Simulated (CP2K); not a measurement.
**PM3 run of B2H4F2 (SMILES [BH2-]1[F+][BH2-][F+]1)**

What is the vertical singlet–triplet gap of B2H4F2 at PM3? 

The calculation is run with CP2K 2026.2.

5 further runs of the same task are left out: 1 that didn't finish, 4 set aside as unsound or not needed.

## Step 1: The molecule

B2H4F2: 8 atoms, total charge 0, spin state singlet. SMILES: `[BH2-]1[F+][BH2-][F+]1`. The shape is that of a PBE0-D4/def2-TZVP optimisation.

Bond lengths: B1–F2 1.538 Å, F2–B3 1.538 Å, B1–F4 1.538 Å, B3–F4 1.538 Å, B1–H5 1.190 Å, B1–H6 1.190 Å, B3–H7 1.190 Å, B3–H8 1.190 Å. Some angles: B1–F2–B3 91.9°, F2–B1–F4 88.1°, F2–B3–F4 88.1°, B1–F4–B3 91.9°, F2–B1–H5 110.0°, F2–B1–H6 110.0°, F4–B1–H5 110.0°, F4–B1–H6 110.0°, F2–B3–H7 110.0°, F2–B3–H8 110.0°.

## Step 2: A single-point energy at PM3

Input file job.inp:

```
&FORCE_EVAL
   METHOD QUICKSTEP
   &DFT
      # Quickstep
      &QS
         METHOD PM3
         EPS_DEFAULT 1.0E-10
         &SE
            &COULOMB
               CUTOFF [angstrom] 50
               RC_RANGE [angstrom] 0
            &END
            &EXCHANGE
               CUTOFF [angstrom] 50
               RC_RANGE [angstrom] 0
            &END
         &END
      &END
      &POISSON
         PERIODIC NONE
         POISSON_SOLVER ANALYTIC
      &END
      # SCF settings
      &SCF
         SCF_GUESS ATOMIC
         EPS_SCF 1.0E-07
         MAX_SCF 30
         &OT
            MINIMIZER DIIS
            PRECONDITIONER FULL_SINGLE_INVERSE
         &END
         &OUTER_SCF
            EPS_SCF 1.0E-07
            MAX_SCF 10
         &END
      &END
      # extra output
      &PRINT
         &MOMENTS
            PERIODIC F
            REFERENCE COM
            MAX_MOMENT 1
         &END
         &MO_CUBES
            NLUMO 5
            NHOMO -1
            WRITE_CUBE F
         &END
         &HIRSHFELD OFF
         &END
      &END
   &END
   # structure
   &SUBSYS
      # vacuum box
      &CELL
         ABC 18.9 19.1 18.4
         PERIODIC NONE
      &END
      &COORD
         B     -0.488000     0.947300    -0.293800
         F      0.637300     0.536000     0.670600
         B      0.488000    -0.947200     0.293900
         F     -0.636800    -0.535900    -0.671100
         H     -0.036000     1.557300    -1.210300
         H     -1.440200     1.308400     0.322000
         H      1.440200    -1.309100    -0.321600
         H      0.035400    -1.556800     1.210300
      &END
      &TOPOLOGY
         &CENTER_COORDINATES
         &END
      &END
   &END
&END

&GLOBAL
   PROJECT job
   RUN_TYPE ENERGY
   PRINT_LEVEL MEDIUM
&END
```

On the command line:

```console
$ OMP_NUM_THREADS=1 cp2k.psmp -i job.inp > job.out 2>&1
```

Standard output:

```text
CP2K| version string:                                       CP2K version 2026.2
 CP2K| Input file name                                                   job.inp

 GLOBAL| Basis set file name                                           BASIS_SET
 GLOBAL| Potential file name                                           POTENTIAL
 GLOBAL| Coordinate file name                                      __STD_INPUT__
 GLOBAL| Method name                                                        CP2K
 GLOBAL| Project name                                                        job
 GLOBAL| Run type                                                         ENERGY
 GLOBAL| FFT library                                                       FFTW3
 GLOBAL| Diagonalization library                                       ScaLAPACK
 GLOBAL| Global print level                                               MEDIUM
 GLOBAL| Total number of message passing processes                             1
 GLOBAL| Number of threads for this process                                    1
 GLOBAL| CPU model name                                                  UNKNOWN

 CELL| Volume [angstrom^3]:                                          6642.216000
 CELL| Vector a [angstrom]:      18.900     0.000     0.000   |a| =    18.900000
 CELL| Vector b [angstrom]:       0.000    19.100     0.000   |b| =    19.100000
 CELL| Vector c [angstrom]:       0.000     0.000    18.400   |c| =    18.400000
 CELL| Angle (b,c), alpha [degree]:                                    90.000000
 CELL| Angle (a,c), beta  [degree]:                                    90.000000
 CELL| Angle (a,b), gamma [degree]:                                    90.000000
 CELL| Numerically orthorhombic:                                             YES
 CELL| Periodicity                                                          NONE

 GENERATE|  Preliminary Number of Bonds generated:                             0
 GENERATE|  Achieved consistency in connectivity generation.

                                   2008 - 2015

 SEMIEMPIRICAL|                             Coulomb Integral cutoff/taper values
 SEMIEMPIRICAL| Cutoff [a.u.]                                             94.486
 SEMIEMPIRICAL| Taper  [a.u.]                                             94.486
 SEMIEMPIRICAL| Range  [a.u.]                                              0.000

 SEMIEMPIRICAL|                            Exchange Integral cutoff/taper values
 SEMIEMPIRICAL| Cutoff [a.u.]                                             94.486
 SEMIEMPIRICAL| Taper  [a.u.]                                             94.486
 SEMIEMPIRICAL| Range  [a.u.]                                              0.000

 ATOMIC KIND INFORMATION

  1. Atomic kind: B                                     Number of atoms:       2

     Orbital Basis Set                                              Boron_STO-6G

       Number of orbital shell sets:                                           2
       Number of orbital shells:                                               2
       Number of primitive Cartesian functions:                               12
       Number of Cartesian basis functions:                                    4
       Number of spherical basis functions:                                    4
       Norm type:                                                              2

     AE Potential information for                                          Boron
       Gaussian exponent of the core charge distribution:               2.974420
       Electronic configuration (s p d ...):                       2   1   0   0

  2. Atomic kind: F                                     Number of atoms:       2

     Orbital Basis Set                                           Fluorine_STO-6G

       Number of orbital shell sets:                                           2
       Number of orbital shells:                                               2
       Number of primitive Cartesian functions:                               12
       Number of Cartesian basis functions:                                    4
       Number of spherical basis functions:                                    4
       Norm type:                                                              2

     AE Potential information for                                       Fluorine
       Gaussian exponent of the core charge distribution:               3.858025
       Electronic configuration (s p d ...):                       2   5   0   0

  3. Atomic kind: H                                     Number of atoms:       4

     Orbital Basis Set                                           Hydrogen_STO-6G

       Number of orbital shell sets:                                           1
       Number of orbital shells:                                               1
       Number of primitive Cartesian functions:                                6
       Number of Cartesian basis functions:                                    1
       Number of spherical basis functions:                                    1
       Norm type:                                                              2

     AE Potential information for                                       Hydrogen
       Gaussian exponent of the core charge distribution:              12.500000
       Electronic configuration (s p d ...):                       1   0   0   0

 MOLECULE KIND INFORMATION

 All atoms are their own molecule, skipping detailed information

 TOTAL NUMBERS AND MAXIMUM NUMBERS

  Total number of            - Atomic kinds:                                   3
                             - Atoms:                                          8
                             - Shell sets:                                    12
                             - Shells:                                        12
                             - Primitive Cartesian functions:                 72
                             - Cartesian basis functions:                     20
                             - Spherical basis functions:                     20

  Maximum angular momentum of the orbital basis functions:                     1

 MODULE QUICKSTEP: ATOMIC COORDINATES IN ANGSTROM

   Atom Kind Element         X             Y             Z       Z(eff)     Mass
      1    1 B     5      8.962000     10.497050      8.906200   3.0000  10.8110
      2    2 F     9     10.087300     10.085750      9.870600   7.0000  18.9984
      3    1 B     5      9.938000      8.602550      9.493900   3.0000  10.8110
      4    2 F     9      8.813200      9.013850      8.528900   7.0000  18.9984
      5    3 H     1      9.414000     11.107050      7.989700   1.0000   1.0079
      6    3 H     1      8.009800     10.858150      9.522000   1.0000   1.0079
      7    3 H     1     10.890200      8.240650      8.878400   1.0000   1.0079
      8    3 H     1      9.485400      7.992950     10.410300   1.0000   1.0079

 SCF PARAMETERS         Density guess:                                    ATOMIC
                        --------------------------------------------------------
                        max_scf:                                              30
                        max_scf_history:                                       0
                        max_diis:                                              4
                        --------------------------------------------------------
                        eps_scf:                                        1.00E-07
                        eps_scf_history:                                0.00E+00
                        eps_diis:                                       0.00E+00
                        eps_eigval:                                     1.00E-05
                        --------------------------------------------------------
                        level_shift [a.u.]:                             0.000000
                        --------------------------------------------------------
                        Outer loop SCF in use
                        No variables optimised in outer loop
                        eps_scf                                         1.00E-07
                        max_scf                                               10
                        No outer loop optimization
                        step_size                                       5.00E-01

 PW_GRID| Information for grid number                                          1
 PW_GRID| Cutoff [a.u.]                                                      1.0
 PW_GRID| spherical cutoff:                                                   NO
 PW_GRID|   Bounds   1             -9       8                Points:          18
 PW_GRID|   Bounds   2             -9       8                Points:          18
 PW_GRID|   Bounds   3             -7       7                Points:          15
 PW_GRID| Volume element (a.u.^3)   9.223         Volume (a.u.^3)     44823.8959
 PW_GRID| Grid span                                                    FULLSPACE

 POISSON| Solver                                                        ANALYTIC
 POISSON| Periodicity                                                       NONE

 Extrapolation method: initial_guess

 Number of electrons:                                                         24
 Number of occupied orbitals:                                                 12
 Number of molecular orbitals:                                                12

 Number of orbital functions:                                                 20
 Number of independent orbital functions:                                     20

 SCF WAVEFUNCTION OPTIMIZATION

  ----------------------------------- OT ---------------------------------------
  Minimizer      : DIIS                : direct inversion
                                         in the iterative subspace
                                         using   7 DIIS vectors
                                         safer DIIS on
  Preconditioner : FULL_SINGLE_INVERSE : inversion of
                                         H + eS - 2*(Sc)(c^T*H*c+const)(Sc)^T
  Precond_solver : DEFAULT
  stepsize       :    0.08000000                  energy_gap     :    0.08000000
  eps_taylor     :   0.10000E-15                  max_taylor     :             4
  ----------------------------------- OT ---------------------------------------

  Step     Update method      Time    Convergence         Total energy    Change
  ------------------------------------------------------------------------------
     1 OT DIIS     0.80E-01    0.0     0.30879875       -35.6113354958 -3.56E+01
     2 OT DIIS     0.80E-01    0.0     0.20062422       -37.0802962784 -1.47E+00
     3 OT DIIS     0.80E-01    0.0     0.14312664       -37.8292647644 -7.49E-01
     4 OT DIIS     0.80E-01    0.0     0.11261432       -38.1323138480 -3.03E-01
     5 OT DIIS     0.80E-01    0.0     0.10492579       -38.3413074618 -2.09E-01
     6 OT DIIS     0.80E-01    0.0     0.07608029       -38.4072430985 -6.59E-02
     7 OT DIIS     0.80E-01    0.0     0.07268266       -38.5359151740 -1.29E-01
     8 OT DIIS     0.80E-01    0.0     0.05207919       -38.7723728983 -2.36E-01
     9 OT DIIS     0.80E-01    0.0     0.04400377       -38.8724187931 -1.00E-01
    10 OT DIIS     0.80E-01    0.0     0.04526612       -38.8992030057 -2.68E-02
    11 OT DIIS     0.80E-01    0.0     0.02095422       -38.9153325103 -1.61E-02
    12 OT DIIS     0.80E-01    0.0     0.01242302       -38.9336473809 -1.83E-02
    13 OT DIIS     0.80E-01    0.0     0.00981950       -38.9356641050 -2.02E-03
    14 OT DIIS     0.80E-01    0.0     0.00921446       -38.9376903167 -2.03E-03
    15 OT DIIS     0.80E-01    0.0     0.00459750       -38.9410420450 -3.35E-03
    16 OT DIIS     0.80E-01    0.0     0.00362997       -38.9426548299 -1.61E-03
    17 OT DIIS     0.80E-01    0.0     0.00315772       -38.9435283172 -8.73E-04
    18 OT DIIS     0.80E-01    0.0     0.00288205       -38.9442520933 -7.24E-04
    19 OT DIIS     0.80E-01    0.0     0.00266273       -38.9447400946 -4.88E-04
    20 OT DIIS     0.80E-01    0.0     0.00239368       -38.9454944313 -7.54E-04
    21 OT DIIS     0.80E-01    0.0     0.00218837       -38.9461691893 -6.75E-04
    22 OT DIIS     0.80E-01    0.0     0.00195662       -38.9469336700 -7.64E-04
    23 OT DIIS     0.80E-01    0.0     0.00180270       -38.9476637775 -7.30E-04
    24 OT DIIS     0.80E-01    0.0     0.00153295       -38.9481829921 -5.19E-04
    25 OT DIIS     0.80E-01    0.0     0.00192121       -38.9490231138 -8.40E-04
    26 OT DIIS     0.80E-01    0.0     0.00104090       -38.9492025507 -1.79E-04
    27 OT DIIS     0.80E-01    0.0     0.00098297       -38.9494482244 -2.46E-04
    28 OT DIIS     0.80E-01    0.0     0.00069457       -38.9495648065 -1.17E-04
    29 OT DIIS     0.80E-01    0.0     0.00059092       -38.9496483202 -8.35E-05
    30 OT DIIS     0.80E-01    0.0     0.00123329       -38.9496426876  5.63E-06

  Leaving inner SCF loop after reaching    30 steps.

  Core-core repulsion energy [eV]:                           1410.75105056714233
  Core Hamiltonian energy [eV]:                             -1790.17791786038788
  Two-electron integral energy [eV]:                        -1360.89362190997281
  Electronic energy [eV]:                                   -2470.62472881537451

  Total energy [eV]:                                        -1059.87367824823173

  Atomic reference energy [eV]:                              1053.99202620676670
  Heat of formation [kcal/mol]:                              -135.63412897905849

  outer SCF iter =    1 RMS gradient =   0.12E-02 energy =        -38.9496426876

  ----------------------------------- OT ---------------------------------------
  Minimizer      : DIIS                : direct inversion
                                         in the iterative subspace
                                         using   7 DIIS vectors
                                         safer DIIS on
  Preconditioner : FULL_SINGLE_INVERSE : inversion of
                                         H + eS - 2*(Sc)(c^T*H*c+const)(Sc)^T
  Precond_solver : DEFAULT
  stepsize       :    0.08000000                  energy_gap     :    0.08000000
  eps_taylor     :   0.10000E-15                  max_taylor     :             4
  ----------------------------------- OT ---------------------------------------

  Step     Update method      Time    Convergence         Total energy    Change
  ------------------------------------------------------------------------------
     1 OT DIIS     0.80E-01    0.0     0.00082994       -38.9496919051 -4.92E-05
     2 OT DIIS     0.80E-01    0.0     0.00067486       -38.9497038626 -1.20E-05
     3 OT DIIS     0.80E-01    0.0     0.00028903       -38.9497274537 -2.36E-05
     4 OT DIIS     0.80E-01    0.0     0.00013112       -38.9497330757 -5.62E-06
     5 OT DIIS     0.80E-01    0.0     0.00005459       -38.9497345140 -1.44E-06
     6 OT DIIS     0.80E-01    0.0     0.00003010       -38.9497347192 -2.05E-07
     7 OT DIIS     0.80E-01    0.0     0.00001656       -38.9497347843 -6.51E-08
     8 OT DIIS     0.80E-01    0.0     0.00000617       -38.9497348042 -1.99E-08
     9 OT DIIS     0.80E-01    0.0     0.00000209       -38.9497348069 -2.72E-09
    10 OT DIIS     0.80E-01    0.0     0.00000167       -38.9497348070 -1.22E-10
    11 OT DIIS     0.80E-01    0.0     0.00000074       -38.9497348072 -1.78E-10
    12 OT DIIS     0.80E-01    0.0     0.00000036       -38.9497348073 -4.02E-11
    13 OT DIIS     0.80E-01    0.0     0.00000026       -38.9497348073 -6.33E-12
    14 OT DIIS     0.80E-01    0.0     0.00000021       -38.9497348073 -2.28E-12
    15 OT DIIS     0.80E-01    0.0     0.00000008       -38.9497348073 -3.42E-12

  *** SCF run converged in    15 steps ***

  Core-core repulsion energy [eV]:                           1410.75105056714233
  Core Hamiltonian energy [eV]:                             -1790.07087437230166
  Two-electron integral energy [eV]:                        -1361.11272229344399
  Electronic energy [eV]:                                   -2470.62723551902354

  Total energy [eV]:                                        -1059.87618495188099

  Atomic reference energy [eV]:                              1053.99202620676670
  Heat of formation [kcal/mol]:                              -135.69193494304369

  outer SCF iter =    2 RMS gradient =   0.77E-07 energy =        -38.9497348073
  outer SCF loop converged in   2 iterations or   45 steps

 POPULATION ANALYSIS

  # Atom   Element   Kind        Atomic population                    Net charge
       1      B         1                 2.625700                      0.374300
       3      B         1                 2.625809                      0.374191
       2      F         2                 7.178183                     -0.178183
       4      F         2                 7.178236                     -0.178236
       5      H         3                 1.098019                     -0.098019
       6      H         3                 1.098031                     -0.098031
       7      H         3                 1.098002                     -0.098002
       8      H         3                 1.098019                     -0.098019
 # Total charge                          24.000000                      0.000000

 SE_DIPOLE| Dipole type                                             non-periodic
 SE_DIPOLE| Moment [a.u.]          -0.00003120      -0.00024054      -0.00014862
 SE_DIPOLE| Moment [Debye]         -0.00007931      -0.00061140      -0.00037776
 SE_DIPOLE| Derivative [a.u.]       0.00000000       0.00000000       0.00000000

 *** WARNING in qs_scf_post_se.F:140 :: Printing of MO cube files not ***
 *** implemented for Semi-Empirical method.                           ***

 ENERGY| Total FORCE_EVAL ( QS ) energy [hartree]            -38.949734807276812

 MEMORY| Estimated peak process memory [MiB]                                 139

 -------------------------------------------------------------------------------
 ----                             MULTIGRID INFO                            ----
 -------------------------------------------------------------------------------
 total grid count     :           930              cutoff [a.u.]            1.00

 -------------------------------------------------------------------------------
 -                                                                             -
 -                                T I M I N G                                  -
 -                                                                             -
 -------------------------------------------------------------------------------
 SUBROUTINE                       CALLS  ASD         SELF TIME        TOTAL TIME
                                MAXIMUM       AVERAGE  MAXIMUM  AVERAGE  MAXIMUM
 CP2K                                 1  1.0    0.003    0.003    0.341    0.341
 qs_energies                          1  2.0    0.000    0.000    0.334    0.334
 scf_env_do_scf                       1  3.0    0.000    0.000    0.331    0.331
 scf_env_do_scf_inner_loop           45  4.0    0.003    0.003    0.321    0.321
 qs_scf_new_mos                      45  5.0    0.000    0.000    0.289    0.289
 qs_scf_loop_do_ot                   45  6.0    0.000    0.000    0.289    0.289
 ot_scf_mini                         45  7.0    0.000    0.000    0.275    0.275
 dbcsr_multiply_generic             903 10.2    0.016    0.016    0.250    0.250
 ot_mini                             45  8.0    0.000    0.000    0.189    0.189
 qs_ot_get_derivative                45  9.0    0.000    0.000    0.157    0.157
 make_m2s                          1806 11.2    0.007    0.007    0.102    0.102
 qs_ot_get_derivative_diag           29 10.0    0.000    0.000    0.083    0.083
 multiply_cannon                    903 11.2    0.044    0.044    0.072    0.072
 qs_ot_get_p                         47  7.9    0.000    0.000    0.060    0.060
 make_images                       1806 12.2    0.020    0.020    0.055    0.055
 -------------------------------------------------------------------------------

 -------------------------------------------------------------------------------
```

Wall time 0.58 s (1 thread of Arm Neoverse V1, shared host).

[end of part 1 of 2]
